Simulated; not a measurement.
**GeS3: one candidate structure**

Where does GeS3 go from the start given, AlF3 type (R-3c, No. 167)?

Computed with an electronic-structure code (DFT PBE, scalar-relativistic, plane waves, PAW, unless a step's input says otherwise).

## (1) Starting point

It takes space group R-3c (No. 167, trigonal). Conventional cell: a = 6.237 Å, b = 6.237 Å, c = 15.745 Å, α = 90.00°, β = 90.00°, γ = 120.00°. Ge (site symmetry -3) is surrounded by 6 S at 2.27 Å. Around S (site symmetry 2) lie 2 Ge at 2.27 Å.

Structure file:

```
Ge S
1.0
     3.11867    1.80057    5.24836
    -3.11867    1.80057    5.24836
     0.00000   -3.60113    5.24836
Ge S
2 6
Direct
  0.50000 0.50000 0.50000
  0.00000 0.00000 0.00000
  0.17750 0.32250 0.75000
  0.75000 0.17750 0.32250
  0.32250 0.75000 0.17750
  0.82250 0.67750 0.25000
  0.25000 0.82250 0.67750
  0.67750 0.25000 0.82250
```

## (2) A first look at the start

Contents of input.yaml:

```yaml
crystal:
  lattice:
    - [3.1186727741, 1.8005665656, 5.2483639847]
    - [-3.1186727741, 1.8005665656, 5.2483639847]
    - [0.0, -3.6011331312, 5.2483639847]
  atoms:
    - { symbol: Ge, position: [0.5, 0.5, 0.5] }
    - { symbol: Ge, position: [0.0, 0.0, 0.0] }
    - { symbol: S, position: [0.1775, 0.3225, 0.75] }
    - { symbol: S, position: [0.75, 0.1775, 0.3225] }
    - { symbol: S, position: [0.3225, 0.75, 0.1775] }
    - { symbol: S, position: [0.8225, 0.6775, 0.25] }
    - { symbol: S, position: [0.25, 0.8225, 0.6775] }
    - { symbol: S, position: [0.6775, 0.25, 0.8225] }
basis:
  ecutwfc: 420
kpoints:
  mp_grid: { grid: [6, 6, 6] }
hamiltonian:
  xc: pbe
scf:
  occupations: { method: gaussian, width: 0.1 }
  lower_state_search: "off"
output:
  forces: true
  stress: true
  eigenvalues: true
```

On the command line:

```
$ dft run input.yaml --threads 1 --pin off --max-ram 2560MiB --backend cpu --events-out ev --progress --plain --runs-dir out
```

What it wrote, cut to the lines that bear on the results:

```text
Warning: RAYON_NUM_THREADS=1 ignored (pool sized by the plan → 1); use --threads N
[...]
Pseudopotentials: kind: paw
Pseudopotential: Ge, paw, valence charge 14, recommended cutoff 420 eV (normal), Ge.paw
Pseudopotential: S, paw, valence charge 6, recommended cutoff 420 eV (normal), S.paw
Functional definition: PBE
[...]
Crystal: 8 atoms, lattice volume = 176.829 Å³
Basis set: ecut = 420 eV, 3485 PW (Γ), exchange–correlation on 90×90×90 points (8 copies of the dense FFT grid, shifted against one another)
Bands: 40, of which v1, the nominal top of the filled ones, is band 32 counted from 1 (31 counted from 0)
Symmetry: 12 space group operations
Space group: R-3c (ITA 167), of the structure as read, at distance tolerance 5.6e-5 Å
[...]
Entropy (-TS):   -0.043026 eV (-5.378 meV/atom)
Fermi energy:    4.814969 eV
[...]
--- Forces (eV/Å), atoms counted from 1 ---
  atom   1  Ge    -0.00000000     0.00000000     0.00000000
  atom   2  Ge     0.00000000     0.00000000     0.00000000
  atom   3  S     -0.69284925     0.00000000    -0.00000000
  atom   4  S      0.34642463    -0.60002506    -0.00000000
  atom   5  S      0.34642463     0.60002506     0.00000000
  atom   6  S      0.69284925    -0.00000000     0.00000000
  atom   7  S     -0.34642463     0.60002506     0.00000000
  atom   8  S     -0.34642463    -0.60002506    -0.00000000
[...]
--- Stress (GPa, compression-positive) ---
        9.015867       0.000000       0.000000
       -0.000000       9.015867       0.000000
        0.000000       0.000000       9.049592
  P = ⅓ Tr σ = 9.0271 GPa (90.271 kbar)
--- Band table (eV; the first three rows and the last of 32) ---
[...]
```

It took 7.5 s on 1 thread of Intel Xeon 6975P-C (Granite Rapids), shared host; peak memory 0.54 GiB.

From the probe: pressure 9.0 GPa, largest force 0.69 eV/Å, gap on this mesh none (metal). With stress or forces this large, a rough relaxation on a coarse mesh goes ahead of the careful one.

## (3) A loose first relaxation

Changes to input.yaml since step 2:

```diff
@@ -17,3 +17,3 @@
 kpoints:
-  mp_grid: { grid: [6, 6, 6] }
+  mp_grid: { grid: [3, 3, 3] }
 hamiltonian:
@@ -27 +27,6 @@
   eigenvalues: true
+relax:
+  adjacent_minimum: "off"
+  f_tol: 0.04
+  max_steps: 70
+  cell: { stress_tol: 0.4 }
```

On the command line:

```
$ dft run input.yaml --threads 1 --pin off --max-ram 2560MiB --backend cpu --events-out ev --progress --plain --runs-dir out
```

What it wrote:

```text
Warning: RAYON_NUM_THREADS=1 ignored (pool sized by the plan → 1); use --threads N
Engine: dft, x86_64-unknown-linux-gnu
[... 4 set-up lines as earlier in the session ...]
  parameter kappa = 0.804
  parameter beta = 0.06672455060314922
  exchange = pbe_x(kappa = kappa, mu = beta*pi^2/3)
  correlation = pbe_c(beta = beta)
Crystal: 8 atoms, lattice volume = 176.829 Å³
Basis set: ecut = 420 eV, 3485 PW (Γ), exchange–correlation on 90×90×90 points (8 copies of the dense FFT grid, shifted against one another)
Bands: 40, of which v1, the nominal top of the filled ones, is band 32 counted from 1 (31 counted from 0)
[... 2 set-up lines as earlier in the session ...]
k-points: 6 of 27
Non-local potential: Ge, projectors of the file, l = 0: 2, l = 1: 2, l = 2: 3, l = 3: 1
Non-local potential: S, projectors of the file, l = 0: 2, l = 1: 2, l = 2: 2
PAW form: soft (Blöchl's): semilocal exchange-correlation on the pseudo side does not see the compensation charge
PAW one-centre angular grid: Ge, 590 points (default); XC on 64 Gauss nodes
PAW one-centre angular grid: S, 110 points (default); XC on 64 Gauss nodes
Initial density: superposition of atomic densities (neutral atoms: chi_scale 0, normalization atom), corrected by the library's trained network
Initial wavefunctions: pseudopotential atomic-orbital guess
Functional: x = pbe(κ = 0.804, μ = 0.2195149727645171), c = pbe(β = 0.06672455060314922)
SCF iter   1: F=—  HF=-13996.699247 eV  |F-HF|=—  |Δ(HF+E_count)|=         —  Δρ=2.92e-3  dr2=9.67e-3  ethr=1.77e-3  ⟨swp⟩=8.5  Hψ=1103  notcnv=0  defer=1
preconditioner: auto → LDOS  [metal: Δε(μ)=0.017 eV  Ē_g=9.094 eV  σ=0.100 eV  W_gap=0.10  n_scr=26 (ndim 8)  ℏωp=18.5 eV  f_vac=0.082  D(μ)=11.27/eV (n_scr^D=112)  β→1.0]
SCF iter   2: F=—  HF=-13996.700355 eV  |F-HF|=—  |Δ(HF+E_count)|=   1.11e-3  Δρ=1.30e-3  dr2=2.77e-3  ethr=1.51e-5  ⟨swp⟩=2.0  Hψ=474  notcnv=0  defer=7
SCF iter   3: F=—  HF=-13996.699484 eV  |F-HF|=—  |Δ(HF+E_count)|=   8.71e-4  Δρ=2.71e-4  dr2=1.63e-4  ethr=4.32e-6  ⟨swp⟩=2.0  Hψ=423  notcnv=0  defer=7
SCF iter   4: F=—  HF=-13996.699502 eV  |F-HF|=—  |Δ(HF+E_count)|=   1.82e-5  Δρ=9.55e-5  dr2=1.44e-5  ethr=2.54e-7  ⟨swp⟩=2.0  Hψ=421  notcnv=0  defer=7
SCF iter   5: F=—  HF=-13996.699575 eV  |F-HF|=—  |Δ(HF+E_count)|=   7.30e-5  Δρ=3.64e-5  dr2=1.43e-6  ethr=2.25e-8  ⟨swp⟩=2.0  Hψ=422  notcnv=0  defer=7
SCF iter   6: F=—  HF=-13996.699576 eV  |F-HF|=—  |Δ(HF+E_count)|=   3.48e-7  Δρ=8.89e-6  dr2=1.18e-7  ethr=2.24e-9  ⟨swp⟩=2.0  Hψ=420  notcnv=0  defer=7
SCF iter   7: F=-13996.699576 eV  HF=-13996.699576 eV  |F-HF|=8.12e-9  |Δ(HF+E_count)|=   1.83e-7  Δρ=2.08e-6  dr2=8.28e-9  ethr=1.56e-10  ⟨swp⟩=9.7  Hψ=924  notcnv=0
SCF 1 converged in 7 iterations: F = -13996.699576 eV  dr2 = 8.28e-9
relax step   1: F+E_penalty+E_count = -13996.69957576 eV  Δ(F+E_penalty+E_count) = +0.000e0 eV  max|allowed force component| = 7.200e-1 eV/Å  Δτ_max = 0.0000 Å  P = +8.887 GPa  Ω = 176.829 Å³  (7 SCF iters, dr2 threshold 1.00e-7 eV, accepted)
Crystal: 8 atoms, lattice volume = 187.387 Å³
Basis set: ecut = 420 eV, 3677 PW (Γ), exchange–correlation on 90×90×90 points (8 copies of the dense FFT grid, shifted against one another)
Initial density: handed on by an earlier stage of this run
Initial wavefunctions: those handed on with the density
iter 1 solved again at ethr=5.37e-5 eV; its pass at ethr=3.10e-3 eV (dr2=3.44e-2 eV) is discarded
SCF iter   1: F=—  HF=-13997.484270 eV  |F-HF|=—  |Δ(HF+E_count)|=         —  Δρ=4.77e-3  dr2=3.38e-2  ethr=5.37e-5  ⟨swp⟩=1.8  Hψ=1244  notcnv=0
preconditioner: auto → LDOS  [metal: Δε(μ)=0.060 eV  Ē_g=8.668 eV  σ=0.100 eV  W_gap=0.32  n_scr=32 (ndim 8)  ℏωp=18.0 eV  f_vac=0.076  D(μ)=10.45/eV (n_scr^D=112)  β→1.0]
SCF iter   2: F=—  HF=-13997.478518 eV  |F-HF|=—  |Δ(HF+E_count)|=   5.75e-3  Δρ=1.53e-3  dr2=2.70e-3  ethr=5.27e-5  ⟨swp⟩=2.0  Hψ=431  notcnv=0
SCF iter   3: F=—  HF=-13997.478485 eV  |F-HF|=—  |Δ(HF+E_count)|=   3.29e-5  Δρ=5.59e-4  dr2=5.19e-4  ethr=4.22e-6  ⟨swp⟩=2.0  Hψ=421  notcnv=0
SCF iter   4: F=—  HF=-13997.478236 eV  |F-HF|=—  |Δ(HF+E_count)|=   2.50e-4  Δρ=2.64e-4  dr2=1.52e-4  ethr=8.10e-7  ⟨swp⟩=2.0  Hψ=396  notcnv=0
SCF iter   5: F=—  HF=-13997.478198 eV  |F-HF|=—  |Δ(HF+E_count)|=   3.80e-5  Δρ=7.23e-5  dr2=1.57e-5  ethr=2.37e-7  ⟨swp⟩=3.0  Hψ=470  notcnv=0
SCF iter   6: F=-13997.478196 eV  HF=-13997.478196 eV  |F-HF|=9.02e-8  |Δ(HF+E_count)|=   1.95e-6  Δρ=1.46e-5  dr2=4.78e-7  ethr=1.25e-9  ⟨swp⟩=5.2  Hψ=1092  notcnv=0
SCF 2 converged in 6 iterations: F = -13997.478196 eV  dr2 = 4.78e-7
relax step   2: F+E_penalty+E_count = -13997.47819569 eV  Δ(F+E_penalty+E_count) = -7.786e-1 eV  max|allowed force component| = 4.328e-1 eV/Å  Δτ_max = 0.1217 Å  P = +2.037 GPa  Ω = 187.387 Å³  energy of the carried Pulay correction = -9.928e-4 eV  (6 SCF iters, dr2 threshold 8.00e-7 eV, accepted)
Crystal: 8 atoms, lattice volume = 186.510 Å³
Basis set: ecut = 420 eV, 3671 PW (Γ), exchange–correlation on 90×90×90 points (8 copies of the dense FFT grid, shifted against one another)
iter 1 solved again at ethr=8.90e-5 eV; its pass at ethr=3.10e-3 eV (dr2=5.70e-2 eV) is discarded
SCF iter   1: F=—  HF=-13998.069303 eV  |F-HF|=—  |Δ(HF+E_count)|=         —  Δρ=7.83e-3  dr2=5.70e-2  ethr=8.90e-5  ⟨swp⟩=1.2  Hψ=1376  notcnv=0
preconditioner: auto → LDOS  [metal: Δε(μ)=0.059 eV  Ē_g=8.439 eV  σ=0.100 eV  W_gap=0.32  n_scr=26 (ndim 8)  ℏωp=18.0 eV  f_vac=0.039  D(μ)=12.02/eV (n_scr^D=136)  β→1.0]
SCF iter   2: F=—  HF=-13998.068262 eV  |F-HF|=—  |Δ(HF+E_count)|=   1.04e-3  Δρ=1.56e-3  dr2=4.03e-3  ethr=8.90e-5  ⟨swp⟩=2.0  Hψ=353  notcnv=0
SCF iter   3: F=—  HF=-13998.067752 eV  |F-HF|=—  |Δ(HF+E_count)|=   5.10e-4  Δρ=4.01e-4  dr2=2.08e-4  ethr=6.29e-6  ⟨swp⟩=2.0  Hψ=370  notcnv=0
SCF iter   4: F=—  HF=-13998.067900 eV  |F-HF|=—  |Δ(HF+E_count)|=   1.48e-4  Δρ=1.06e-4  dr2=2.34e-5  ethr=3.25e-7  ⟨swp⟩=2.5  Hψ=403  notcnv=0
SCF iter   5: F=—  HF=-13998.067901 eV  |F-HF|=—  |Δ(HF+E_count)|=   9.86e-7  Δρ=3.77e-5  dr2=2.30e-6  ethr=3.66e-8  ⟨swp⟩=2.0  Hψ=433  notcnv=0
SCF iter   6: F=-13998.067901 eV  HF=-13998.067901 eV  |F-HF|=2.16e-7  |Δ(HF+E_count)|=   2.10e-7  Δρ=1.29e-5  dr2=2.98e-7  ethr=1.25e-9  ⟨swp⟩=6.3  Hψ=1054  notcnv=0
SCF 3 converged in 6 iterations: F = -13998.067901 eV  dr2 = 2.98e-7
relax step   3: F+E_penalty+E_count = -13998.06790103 eV  Δ(F+E_penalty+E_count) = -5.897e-1 eV  max|allowed force component| = 3.904e-1 eV/Å  Δτ_max = 0.1911 Å  P = -1.645 GPa  Ω = 186.510 Å³  energy of the carried Pulay correction = -9.125e-4 eV  (6 SCF iters, dr2 threshold 8.00e-7 eV, accepted)
[... 11 lines left out ...]
relax step   4: F+E_penalty+E_count = -13998.76488177 eV  Δ(F+E_penalty+E_count) = -6.970e-1 eV  max|allowed force component| = 2.447e-1 eV/Å  Δτ_max = 0.1956 Å  P = -4.022 GPa  Ω = 178.553 Å³  energy of the carried Pulay correction = -1.661e-4 eV  (6 SCF iters, dr2 threshold 8.00e-7 eV, accepted)
[... 12 lines left out ...]
relax step   5: F+E_penalty+E_count = -13999.29672575 eV  Δ(F+E_penalty+E_count) = -5.318e-1 eV  max|allowed force component| = 9.526e-2 eV/Å  Δτ_max = 0.1459 Å  P = -3.105 GPa  Ω = 164.410 Å³  energy of the carried Pulay correction = +1.247e-3 eV  (7 SCF iters, dr2 threshold 8.00e-7 eV, accepted)
[... 12 lines left out ...]
relax step   6: F+E_penalty+E_count = -13999.34801523 eV  Δ(F+E_penalty+E_count) = -5.129e-2 eV  max|allowed force component| = 9.603e-2 eV/Å  Δτ_max = 0.0229 Å  P = -2.677 GPa  Ω = 162.106 Å³  energy of the carried Pulay correction = +1.488e-3 eV  (6 SCF iters, dr2 threshold 8.00e-7 eV, accepted)
[... 11 lines left out ...]
relax step   7: F+E_penalty+E_count = -13999.40436984 eV  Δ(F+E_penalty+E_count) = -5.635e-2 eV  max|allowed force component| = 3.136e-1 eV/Å  Δτ_max = 0.1887 Å  P = +0.137 GPa  Ω = 147.527 Å³  energy of the carried Pulay correction = +3.095e-3 eV  (6 SCF iters, dr2 threshold 8.00e-7 eV, accepted)
[... 11 lines left out ...]
relax step   8: F+E_penalty+E_count = -13999.48036749 eV  Δ(F+E_penalty+E_count) = -7.600e-2 eV  max|allowed force component| = 4.626e-2 eV/Å  Δτ_max = 0.1036 Å  P = +0.180 GPa  Ω = 151.292 Å³  energy of the carried Pulay correction = +2.666e-3 eV  (6 SCF iters, dr2 threshold 8.00e-7 eV, accepted)
[... 12 lines left out ...]
relax step   9: F+E_penalty+E_count = -13999.48200813 eV  Δ(F+E_penalty+E_count) = -1.641e-3 eV  max|allowed force component| = 1.812e-3 eV/Å  Δτ_max = 0.0120 Å  P = -0.030 GPa  Ω = 151.202 Å³  energy of the carried Pulay correction = +2.676e-3 eV  (6 SCF iters, dr2 threshold 1.34e-7 eV, accepted)
Basis set: ecut = 420 eV, 2967 PW (Γ), exchange–correlation on 80×80×80 points (8 copies of the dense FFT grid, shifted against one another)
Initial wavefunctions: pseudopotential atomic-orbital guess (no wavefunctions were taken with the density)
iter 1 solved again at ethr=9.28e-8 eV; its pass at ethr=3.10e-3 eV (dr2=5.94e-5 eV) is discarded
SCF iter   1: F=—  HF=-13999.479991 eV  |F-HF|=—  |Δ(HF+E_count)|=         —  Δρ=7.58e-5  dr2=1.50e-6  ethr=9.28e-8  ⟨swp⟩=3.0  Hψ=1599  notcnv=0
preconditioner: auto → Kerker (q_TF=auto, 2.364 Å⁻¹)  [metal: Δε(μ)=0.039 eV  Ē_g=8.753 eV  σ=0.100 eV  W_gap=0.22  n_scr=26 (ndim 8)  ℏωp=20.0 eV  f_vac=0.000  D(μ)=10.70/eV (n_scr^D=118)]
SCF iter   2: F=—  HF=-13999.479826 eV  |F-HF|=—  |Δ(HF+E_count)|=   1.64e-4  Δρ=5.93e-5  dr2=2.09e-6  ethr=2.35e-9  ⟨swp⟩=2.0  Hψ=420  notcnv=0
SCF iter   3: F=—  HF=-13999.479828 eV  |F-HF|=—  |Δ(HF+E_count)|=   1.48e-6  Δρ=2.17e-5  dr2=2.99e-7  ethr=2.35e-9  ⟨swp⟩=3.0  Hψ=446  notcnv=0
SCF iter   4: F=—  HF=-13999.479828 eV  |F-HF|=—  |Δ(HF+E_count)|=   6.14e-9  Δρ=2.77e-6  dr2=7.18e-9  ethr=4.68e-10  ⟨swp⟩=2.0  Hψ=364  notcnv=0
iter 5 did not close the SCF: its close was put off for the readings that it lacked (scf_convergence_deferred on its scf_iter line)
SCF iter   5: F=-13999.479828 eV  HF=-13999.479828 eV  |F-HF|=4.00e-11  |Δ(HF+E_count)|=   8.20e-9  Δρ=3.17e-7  dr2=1.14e-10  ethr=1.12e-11  ⟨swp⟩=2.0  Hψ=425  notcnv=0
SCF iter   6: F=-13999.479828 eV  HF=-13999.479828 eV  |F-HF|=9.09e-12  |Δ(HF+E_count)|=  3.82e-11  Δρ=8.25e-8  dr2=1.63e-11  ethr=1.00e-12  ⟨swp⟩=2.2  Hψ=619  notcnv=0
SCF 10 converged in 6 iterations: F = -13999.479828 eV  dr2 = 1.63e-11
relax step  10: F+E_penalty+E_count = -13999.47982784 eV  Δ(F+E_penalty+E_count) = +2.180e-3 eV  max|allowed force component| = 1.947e-3 eV/Å  Δτ_max = 0.0000 Å  P = -0.032 GPa  Ω = 151.202 Å³  stress off target by 3.64e-2 GPa  SCF on the basis re-selected at this cell (its energy is not comparable with the rows above)  (6 SCF iters)
basis re-selected at this cell: Δ(F+E_penalty+E_count) = +2.180e-3 eV, ΔP = -0.003 GPa vs the last step (what re-selecting the basis moved, of the pressure what is left beyond the Pulay correction that the steps carried, after the strain that the cell walked since its last selection, with what the two solves' SCF thresholds leave and, on support functions, any second-order correction that the steps lacked; it is no measure of the basis error at this ecutwfc). The dense FFT grid was sized anew with the basis: this SCF ran on 40×40×40 points, the steps before it on 45×45×45, so part of this shift can come from that change (see relax.cell in the input reference). This SCF's stress stands 3.64e-2 GPa from its target on what of the cell is left free (relax.cell.stress_tol is 4.00e-1 GPa) and its largest allowed force component is 1.95e-3 eV/Å (relax.f_tol is 4.00e-2 eV/Å): within both
SCF converged after 6 iterations
Free energy (F): -13999.479828 eV
Harris-Foulkes:  -13999.479828 eV  (|F-HF|=9.09e-12)
Internal energy: -13999.426320 eV  (E = F + TS)
E sigma→0 (E₀):  -13999.453074 eV
Entropy (-TS):   -0.053508 eV (-6.689 meV/atom)
Fermi energy:    7.307841 eV
--- Per-component energies (eV) ---
  E_band       = -285.802563
  E_kinetic    = 850.490545
  E_local      = -5874.298935  (includes V_loc(G=0)·N_el)
  E_nonlocal   = 1013.639869
  E_hartree    = 2514.261998
  E_xc         = -726.557101
  E_vxc        = -644.650788  (∫ρ·V_xc dr)
  E_paw        = -7643.737119  (= ΣΔE_a)
  E_vpaw       = -659.508021  (= ΣTr[D̂ρ^β])
  E_aug_tail   = 0.000699  (compensation charges beyond the density's cutoff)
  E_ewald      = -4133.226276
  E_smearing   = -0.053508  (= −TS)
  E_closure    = -0.000000  (closes the sum)
  Σ components = -13999.479828   (vs F -13999.479828, Δ=0.00e0)
--- Forces (eV/Å), atoms counted from 1 ---
  atom   1  Ge     0.00000000     0.00000000    -0.00000000
  atom   2  Ge     0.00000000     0.00000000     0.00000000
  atom   3  S     -0.00194679     0.00000000    -0.00000000
  atom   4  S      0.00097339    -0.00168597    -0.00000000
  atom   5  S      0.00097339     0.00168597     0.00000000
  atom   6  S      0.00194679    -0.00000000     0.00000000
  atom   7  S     -0.00097339     0.00168597     0.00000000
  atom   8  S     -0.00097339    -0.00168597    -0.00000000
  max |Σ_I F_I| component: 1.30e-17 eV/Å
--- Stress (GPa, compression-positive) ---
       -0.036352       0.000000       0.000000
        0.000000      -0.036352       0.000000
        0.000000       0.000000      -0.023695
  P = ⅓ Tr σ = -0.0321 GPa (-0.321 kbar)
--- Band table (eV; the first three rows and the last of 6) ---
  k-point 0: bands = ["-17.5331", "-17.5331", "-17.5220", "-17.5220", "-17.5022", "-17.5006", "-17.4920", "-17.4920", "-17.4883", "-17.4883", "-7.7818", "-4.8750", "-4.8750", "-4.6708", "-4.6708", "-4.1529", "-2.3174", "1.0521", "1.3181", "1.3181", "2.6816", "2.7950", "3.1035", "3.1035", "3.3934", "5.8000", "5.8000", "6.4324", "6.4324", "7.1884", "7.1884", "7.9592", "7.9592", "8.2948", "8.8837", "10.2245", "10.6689", "12.2324", "12.2324", "13.5021"]
  k-point 1: bands = ["-17.5302", "-17.5302", "-17.5247", "-17.5246", "-17.5018", "-17.5010", "-17.4911", "-17.4911", "-17.4893", "-17.4893", "-7.2900", "-5.9821", "-5.0228", "-4.8418", "-4.4035", "-4.2370", "-1.4521", "-0.2406", "1.7661", "2.3348", "3.2518", "3.3984", "3.4921", "3.9277", "4.5274", "4.7830", "4.8712", "5.7175", "6.2111", "6.3078", "6.8639", "7.4808", "7.8030", "8.2015", "9.1556", "9.5068", "11.4403", "11.9241", "12.6093", "12.6960"]
  k-point 2: bands = ["-17.5327", "-17.5276", "-17.5271", "-17.5222", "-17.5017", "-17.5010", "-17.4919", "-17.4903", "-17.4901", "-17.4883", "-7.1145", "-5.4786", "-5.3341", "-5.2295", "-4.6967", "-4.5094", "-1.1365", "0.4428", "1.7652", "2.8920", "2.9890", "3.3292", "3.4943", "3.9061", "4.3487", "4.5875", "5.3831", "5.5835", "6.1110", "6.3886", "6.7812", "7.2984", "7.7542", "8.2182", "8.7215", "9.0710", "11.5106", "11.8331", "12.3562", "12.6460"]
  k-point 5: bands = ["-17.5299", "-17.5299", "-17.5248", "-17.5248", "-17.5014", "-17.5014", "-17.4911", "-17.4910", "-17.4893", "-17.4893", "-6.4041", "-6.2405", "-5.7138", "-5.3426", "-4.6436", "-4.2408", "-0.5787", "-0.3165", "2.1689", "2.7636", "2.7899", "3.8116", "3.9500", "4.4690", "4.6276", "5.0745", "5.4493", "5.6502", "5.8462", "6.2858", "6.5118", "7.0224", "7.2360", "7.2849", "8.4511", "8.8453", "11.8203", "11.8252", "12.3491", "12.5195"]
--- Relaxed structure (9 steps of the walk, 9 accepted, 1 SCFs on fresh bases) ---
  F+E_penalty+E_count = -13999.47982784 eV   max|allowed force component| = 1.947e-3 eV/Å   (the final SCF, on the basis selected at the relaxed cell)
  cell:  # Å, volume = 151.2017 Å³
    - [3.068744436573173, 1.7717404265296874, 4.634943955661789]
    - [-3.068744436573173, 1.7717404265296874, 4.634943955661789]
    - [-7.743179662964773e-17, -3.5434808530593753, 4.634943955661789]
  atoms:
    - { symbol: Ge, position: [0.4999999999999999, 0.49999999999999994, 0.5] }
    - { symbol: Ge, position: [-3.3456866822389057e-18, 2.7033986716763342e-18, 6.422880105625724e-19] }
    - { symbol: S, position: [0.053352737544928364, 0.4466472624550717, 0.75] }
    - { symbol: S, position: [0.7499999999999999, 0.0533527375449282, 0.4466472624550717] }
    - { symbol: S, position: [0.4466472624550717, 0.75, 0.053352737544928364] }
    - { symbol: S, position: [0.9466472624550716, 0.5533527375449283, 0.24999999999999994] }
    - { symbol: S, position: [0.2499999999999999, 0.9466472624550716, 0.5533527375449283] }
    - { symbol: S, position: [0.5533527375449282, 0.25, 0.9466472624550716] }
```

Wall time 23 s (1 thread of Intel Xeon 6975P-C (Granite Rapids), shared host); peak memory 0.47 GiB.

Relaxation path:

| step | energy from step 1 (eV/cell) | largest force component (eV/Å) | pressure (GPa) | volume (Å³) |
| --- | --- | --- | --- | --- |
| 1 | 0.0000 | 0.7200 | 8.89 | 176.83 |
| 2 | -0.7786 | 0.4328 | 2.04 | 187.39 |
| 3 | -1.3683 | 0.3904 | -1.65 | 186.51 |
| 4 | -2.0653 | 0.2447 | -4.02 | 178.55 |
| 5 | -2.5971 | 0.0953 | -3.11 | 164.41 |
| 6 | -2.6484 | 0.0960 | -2.68 | 162.11 |
| 7 | -2.7048 | 0.3136 | 0.14 | 147.53 |
| 8 | -2.7808 | 0.0463 | 0.18 | 151.29 |
| 9 | -2.7824 | 0.0018 | -0.03 | 151.20 |
| 10 | -2.7803 | 0.0019 | -0.03 | 151.20 |

Step 1 is the start. Step 10 repeats the geometry before it on a plane-wave basis chosen anew for that cell, so its energy need not be comparable with the rows above.

Lengths and angles in the start's conventional setting:

|  | before | after | change |
| --- | --- | --- | --- |
| a (Å) | 6.237 | 6.137 | -1.6 % |
| b (Å) | 6.237 | 6.137 | -1.6 % |
| c (Å) | 15.745 | 13.905 | -11.7 % |
| volume (Å³/atom) | 22.10 | 18.90 | -14.5 % |
| shortest distance (Å) | 2.273 | 2.437 | +7.2 % |
| space group (0.01 Å) | R-3c | R-3c | same |

Forces and stress were held to the start's 12 operations: a distortion of lower symmetry was not tested.

[end of part 1 of 3]
